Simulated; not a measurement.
# Fm in [Hg] 5f12 6p5 7s2 6d1: an all-electron calculation

Aim: the levels, the sizes of the orbitals and the parts of the energy of neutral fermium.

The numbers are computed with a radial shooting solver on a logarithmic mesh, Libxc functionals (scalar-relativistic Kohn-Sham, LDA (Slater exchange, Perdew-Wang correlation), spin-polarised, spherical densities, finite nucleus; open shells are filled with parallel spins first), except any that are marked as measured or tabulated.

## 1. Starting point

- element: fermium (Z = 100)
- charge: 0
- electrons: 100
- configuration: [Hg] 5f12 6p5 7s2 6d1
- nuclear rms radius: 5.8852 fm

The outer shells:

Fm
```
[Hg] core
5f [↑↓][↑↓][↑↓][↑↓][↑↓][↑ ][↑ ]
6p [↑↓][↑↓][↑ ]
7s [↑↓]
6d [↑ ][  ][  ][  ][  ]
```

In the logs a row gives level, spin channel, occupation and eigenvalue; Etot, Ekin, Encl (electron-nucleus), Eh (Hartree) and Exc are energies, all in hartree; err is the last residual, it the number of iterations.

## 2. The run

Input:

```text
Z 100
configuration [Hg] 5f12 6p5 7s2 6d1 7p0 6f0
relativity scalar-relativistic
functional lda,pw
spin polarised
nucleus finite rms 5.8852 fm
c 137.035999084
```

Log:

```text
1s      1   1.0000       -5235.32223404
2s      1   1.0000       -1011.80675293
2p      1   3.0000        -813.80323140
3s      1   1.0000        -262.14313793
3p      1   3.0000        -208.21121519
3d      1   5.0000        -167.20825349
4s      1   1.0000         -69.91857674
4p      1   3.0000         -52.35893104
4d      1   5.0000         -36.75075696
4f      1   7.0000         -20.95321816
5s      1   1.0000         -16.15420540
5p      1   3.0000         -10.50371677
5d      1   5.0000          -5.15786975
5f      1   7.0000          -0.32711796
6s      1   1.0000          -2.34860352
6p      1   3.0000          -1.04691503
7s      1   1.0000          -0.19318953
6d      1   1.0000          -0.07656210
7p      1   0.0000          -0.04599595
6f      1   0.0000           0.00027128
1s      2   1.0000       -5235.32037347
2s      2   1.0000       -1011.80463954
2p      2   3.0000        -813.80081593
3s      2   1.0000        -262.13188403
3p      2   3.0000        -208.19936597
3d      2   5.0000        -167.19825665
4s      2   1.0000         -69.90924201
4p      2   3.0000         -52.34999720
4d      2   5.0000         -36.74096383
4f      2   7.0000         -20.94059166
5s      2   1.0000         -16.11941413
5p      2   3.0000         -10.46195380
5d      2   5.0000          -5.10964689
5f      2   5.0000          -0.27090347
6s      2   1.0000          -2.28738483
6p      2   2.0000          -0.98934251
7s      2   1.0000          -0.17153580
6d      2   0.0000          -0.04661270
7p      2   0.0000          -0.03739362
6f      2   0.0000           0.00027128
Etot -34675.25164654883
Ekin 42349.804725466434
Encl -89244.1019856173
Eh 12752.89785617357
Exc -533.8522425715453
err 4.70957380298177e-10
it 16
```

## 3. Shells

Radial moments (bohr):

```
  level  occupation  energy (eV)      <r>  outermost maximum (interpolated)  90 % within  nodes
  1s up           1      -142460  0.01201                           0.00693       0.0225      0
1s down           1      -142460  0.01201                           0.00693       0.0225      0
  2s up           1       -27533  0.05035                            0.0423       0.0790      1
2s down           1       -27533  0.05035                            0.0423       0.0790      1
  2p up           3       -22145  0.04812                            0.0371       0.0789      0
2p down           3       -22145  0.04812                            0.0371       0.0789      0
  3s up           1      -7133.3   0.1302                             0.120        0.192      2
3s down           1      -7133.0   0.1302                             0.120        0.192      2
  3p up           3      -5665.7   0.1364                             0.125        0.204      1
3p down           3      -5665.4   0.1364                             0.125        0.204      1
  3d up           5      -4550.0   0.1247                             0.103        0.193      0
3d down           5      -4549.7   0.1247                             0.103        0.193      0
  4s up           1      -1902.6   0.2796                             0.267        0.400      3
4s down           1      -1902.3   0.2796                             0.267        0.400      3
  4p up           3      -1424.8   0.3049                             0.290        0.440      2
4p down           3      -1424.5   0.3049                             0.290        0.440      2
  4d up           5      -1000.0   0.3151                             0.292        0.465      1
4d down           5      -999.77   0.3150                             0.292        0.465      1
  4f up           7      -570.17   0.3048                             0.249        0.468      0
4f down           7      -569.82   0.3047                             0.249        0.467      0
  5s up           1      -439.58   0.5666                             0.543        0.798      4
5s down           1      -438.63   0.5663                             0.543        0.798      4
  5p up           3      -285.82   0.6433                             0.608        0.914      3
5p down           3      -284.68   0.6428                             0.608        0.913      3
  5d up           5      -140.35   0.7437                             0.678         1.08      2
5d down           5      -139.04   0.7428                             0.678         1.08      2
  6s up           1      -63.909    1.247                              1.14         1.77      5
6s down           1      -62.243    1.248                              1.14         1.78      5
  6p up           3      -28.488    1.586                              1.39         2.30      4
6p down           2      -26.921    1.594                              1.39         2.32      4
  5f up           7       -8.901    1.101                             0.826         1.77      1
5f down           5       -7.372    1.104                             0.824         1.78      1
  7s up           1       -5.257    3.561                              3.01         5.25      6
7s down           1       -4.668    3.679                              3.08         5.45      6
  6d up           1       -2.083    3.099                              2.16         5.06      3
6d down           0       -1.268    3.449                              2.25         5.79      3
  7p up           0       -1.252    5.605                              4.57         8.48      5
7p down           0       -1.018    5.926                              4.78         9.02      5
```

The radial density on a logarithmic grid:

```
r (bohr)  4πr²ρ (e/bohr)
0.000500           14.62
0.000828           27.60
 0.00136           49.12
 0.00225           81.76
 0.00373           120.5
 0.00612           146.9
  0.0101           140.9
  0.0168           130.5
  0.0275           178.8
  0.0456           191.1
  0.0755           166.0
   0.124           184.9
   0.205           131.9
   0.340           106.2
   0.558           52.00
   0.923           30.22
    1.53           10.54
    2.51           2.276
    4.15          0.6584
    6.87         0.06461
```

Slater integrals of the outer shells (eV):

```
integral  shells   value
      F0  6d, 6d   8.062
      F2  6d, 6d   3.978
      F4  6d, 6d   2.551
      F0  6d, 7s   7.325
      G2  6d, 7s   3.102
      F0  6d, 5f  10.598
      F2  6d, 5f   2.828
      F4  6d, 5f   1.398
      G1  6d, 5f   1.505
      G3  6d, 5f   1.099
```

X-ray form factor f at sin θ/λ (1/Å): 0.05: 98.43, 0.15: 90.07, 0.25: 80.55, 0.4: 67.52, 0.6: 54.65, 1: 39.15, 1.5: 27.89.

## 4. What came out

```
                        quantity                     value
                    total energy       -34675.2516 hartree
exchange-correlation share of it                    1.54 %
                            −T/E                    1.2213
          highest occupied level          6d up, -2.083 eV
    most extended occupied level  7s down, <r> = 3.68 bohr
 radius at density 0.001 e/bohr³                 5.08 bohr
    maxima of the radial density                         5
```

The radial density shows 5 maxima for 7 occupied principal shells; where shells overlap, one shows as a shoulder or not at all. Relativity lifts −T/E to 1.221. This is not the tabulated ground configuration, so its levels and sizes aren't those of the ground state, and no measured value stands beside it.

Run time: the run behind this took 0.52 s (wall time) on one thread (processor not recorded).
